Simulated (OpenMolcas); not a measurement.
**A workflow on F**

Wanted: a series of 9 runs (ROHF/cc-pVTZ, CASSCF(7,4)/cc-pVTZ, CASPT2(7,4)/cc-pVTZ, CASPT2[IPEA 0](7,4)/cc-pVTZ, SC-NEVPT2(7,4)/cc-pVTZ, PC-NEVPT2(7,4)/cc-pVTZ, MC-PDFT[tPBE](7,4)/cc-pVTZ, MC-PDFT[ftPBE](7,4)/cc-pVTZ, and more) of F. 

The results are computed with OpenMolcas 26.06.

## (1) A single-point energy at ROHF/cc-pVTZ (run 1)

step1.input reads:

```
&GATEWAY
  BASLIB
  $CurrDir
  COORD
  1
  bohr
  F      0.00000000     0.00000000     0.00000000
  BASIS
  cc-pVTZ
  GROUP
  NoSym

&SEWARD

&SCF
  UHF
  SPIN
  2
  PRORBITALS
  0

&RASSCF
  FILEORB
  $Project.UnaOrb
  SPIN
  2
  NACTEL
  1 0 0
  INACTIVE
  4
  RAS2
  1
  OUTORBITALS
  Canonical
  ORBLISTING
  Few
```

The basis set cc-pVTZ is read from a file made from the Basis Set Exchange's data (not shown).

Started as:

```sh
$ export MOLCAS_MEM=1860
$ pymolcas step1.input > step1.log
```

The program printed:

```text
--- Start Module: gateway ---
[...]
--- Stop Module: gateway /rc=_RC_ALL_IS_WELL_ ---
[...]
      Basis functions           30
[...]
--- Start Module: scf ---
[...]
       Convergence after   9 Iterations
[...]
::    Total SCF energy                                -99.4055248597
[...]
      Total spin, S                                     0.5017057916
[...]
--- Stop Module: scf /rc=_RC_ALL_IS_WELL_ ---
--- Start Module: rasscf ---
[...]
      Number of active orbitals                  1
[...]
      Spin quantum number                      0.5
[...]
      Active orbitals                            1
[...]
      Number of CSFs                             1
[...]
      Number of root(s) required                 1
[...]
      Convergence after  6 iterations
[...]
      printout of CI-coefficients larger than  0.05 for root  1
      energy=     -99.400935
      conf/sym  1     Coeff  Weight
             1  u   1.00000 1.00000
      Natural orbitals and occupation numbers for root  1
      sym 1:   1.000000
      ************************************************************************************************************************
      *                                                    Final results                                                     *
[...]
::    RASSCF root number  1 Total energy:    -99.40093527
[...]
      Total electronic charge=    9.000000
      Total            charge=   -0.000000
[...]
      Dipole Moment (debye):
      Origin of the operator (angstrom)=    0.0000    0.0000    0.0000
                   X= -3.2431E-16               Y=  2.8782E-17               Z=  3.4847E-16           Total=  4.7690E-16
      Quadrupole Moment (debye*angstrom):
[...]
--- Stop Module: rasscf /rc=_RC_ALL_IS_WELL_ ---
[...]
```

Run time: 4.2 s. Hardware: 1 thread of Intel Xeon Platinum 8259CL at 2.50GHz (Skylake/Cascade Lake), shared host; peak memory 0.37 GiB.

## (2) The F atom: a single-point energy at CASSCF(7,4)/cc-pVTZ (run 2)

step2.inp reads:

```
* F CASSCF

&GATEWAY
 BasLib=$CurrDir
 Coord
 1
 bohr
 F      0.00000000     0.00000000     0.00000000
 Basis=cc-pVTZ
 Group=NoSym

&SEWARD

&RASSCF
 FileOrb=$CurrDir/step1.RasOrb
 Spin=2
 Nactel=7 0 0
 Inactive=1
 Ras2=4
 OrbListing=Few
 OrbAppear=Compact
```

The basis set cc-pVTZ is read from a file made from the Basis Set Exchange's data (not shown).

Started as:

```sh
$ export MOLCAS_MEM=1860
$ pymolcas step2.inp > step2.log
```

The program printed:

```text
--- Start Module: gateway ---
[...]
--- Stop Module: gateway /rc=_RC_ALL_IS_WELL_ ---
--- Start Module: seward ---
[...]
      Basis functions           30
--- Stop Module: seward /rc=_RC_ALL_IS_WELL_ ---
--- Start Module: rasscf ---
[...]
      Number of active orbitals                  4
[...]
      Spin quantum number                      0.5
[...]
      Active orbitals                            4
[...]
      Number of CSFs                             4
[...]
      Number of root(s) required                 1
[...]
      Convergence after  4 iterations
[...]
      printout of CI-coefficients larger than  0.05 for root  1
      energy=     -99.400935
      conf/sym  1111     Coeff  Weight
             1  222u   1.00000 1.00000
      Natural orbitals and occupation numbers for root  1
      sym 1:   2.000000   2.000000   2.000000   1.000000
      ************************************************************************************************************************
      *                                                    Final results                                                     *
[...]
::    RASSCF root number  1 Total energy:    -99.40093527
[...]
      Total electronic charge=    9.000000
      Total            charge=   -0.000000
[...]
      Dipole Moment (debye):
      Origin of the operator (angstrom)=    0.0000    0.0000    0.0000
                   X= -3.2430E-16               Y=  2.8782E-17               Z=  3.4847E-16           Total=  4.7690E-16
      Quadrupole Moment (debye*angstrom):
[...]
--- Stop Module: rasscf /rc=_RC_ALL_IS_WELL_ ---
[...]
```

Wall time 2.2 s (1 thread of Intel Xeon Platinum 8259CL at 2.50GHz (Skylake/Cascade Lake), shared host); peak memory 0.37 GiB.

Run 3 isn't shown in full; the table further down has it.

## (3) The F atom: a single-point energy at CASPT2[IPEA 0](7,4)/cc-pVTZ (run 4)

step4.inp reads:

```
* F CASPT2
>>> EXPORT MOLCAS_PRINT=2

&GATEWAY
 BasLib=$CurrDir
 Coord
 1
 bohr
 F      0.00000000     0.00000000     0.00000000
 Basis=cc-pVTZ
 Group=NoSym

&SEWARD

&RASSCF
 FileOrb=$CurrDir/step2.RasOrb
 Spin=2
 Nactel=7 0 0
 Inactive=1
 Ras2=4
 OrbListing=Few
 OrbAppear=Compact

&CASPT2
 IPEA=0
 Imaginary=0.1
 Frozen=1
```

The basis set cc-pVTZ is read from a file made from the Basis Set Exchange's data (not shown).

Run the same way, it converges to -99.61095 Eh (log not shown).

Runs 5 to 8 aren't shown in full; the table further down has their settings and results.

## (4) The F atom: a single-point energy at MRCI(7,4)/cc-pVTZ (run 9)

step9.inp reads:

```
* F MRCI

&GATEWAY
 BASLIB=$CurrDir
 COORD
 1
 bohr
 F      0.00000000     0.00000000     0.00000000
 BASIS=cc-pVTZ
 GROUP=NoSym

&SEWARD

&RASSCF
 FILEORB=$CurrDir/step2.RasOrb
 SPIN=2
 NACTEL=7 0 0
 INACTIVE=1
 RAS2=4
 ORBLISTING=Few
 ORBAPPEAR=Compact

&MOTRA
 LUMORB
 FROZEN=1

&GUGA
 ELECTRONS=7
 SPIN=2
 INACTIVE=0
 ACTIVE=4
 CIALL=1

&MRCI
 SDCI
```

The basis set cc-pVTZ is read from a file made from the Basis Set Exchange's data (not shown).

Run the same way, it converges to -99.61239 Eh (log not shown).

## (5) All runs side by side

| run | level | active rule | inactive | energy (Eh) | dipole moment (D) of the reference | wall time |
| --- | --- | --- | --- | --- | --- | --- |
| 1 | ROHF/cc-pVTZ | – | – | -99.400935 | 0.00 | 4.2 s |
| 2 | CASSCF(7,4)/cc-pVTZ | full valence | 1 | -99.400935 | 0.00 | 2.2 s |
| 3 | CASPT2(7,4)/cc-pVTZ | full valence | 1 | -99.608579 | 0.00 | 2.5 s |
| 4 | CASPT2[IPEA 0](7,4)/cc-pVTZ | full valence | 1 | -99.610948 | 0.00 | 2.5 s |
| 5 | SC-NEVPT2(7,4)/cc-pVTZ | full valence | 1 | -99.585731 | 0.00 | 2.6 s |
| 6 | PC-NEVPT2(7,4)/cc-pVTZ | full valence | 1 | -99.586100 | 0.00 | 2.4 s |
| 7 | MC-PDFT[tPBE](7,4)/cc-pVTZ | full valence | 1 | -99.646756 | 0.00 | 2.7 s |
| 8 | MC-PDFT[ftPBE](7,4)/cc-pVTZ | full valence | 1 | -99.677642 | 0.00 | 2.6 s |
| 9 | MRCI(7,4)/cc-pVTZ | full valence | 1 | -99.612387 | 0.00 | 3 s |

## (6) Summary of results

| quantity | value |
| --- | --- |
| F atom, run 9: total energy | -99.61239 Eh |
| F atom, run 9: dipole moment (CASSCF density) | 0.00 D |

**Reading.** Below the ROHF energy at the same shape and in the same basis (cc-pVTZ): CASSCF(7,4) +0.0 mEh; CASPT2(7,4) -207.6 mEh; CASPT2[IPEA 0](7,4) -210.0 mEh; SC-NEVPT2(7,4) -184.8 mEh; PC-NEVPT2(7,4) -185.2 mEh; MRCI(7,4) -211.5 mEh. Active-space methods hold only the correlation inside their space unless a perturbation or CI step follows. All runs together took 25 s, the longest 4.2 s.
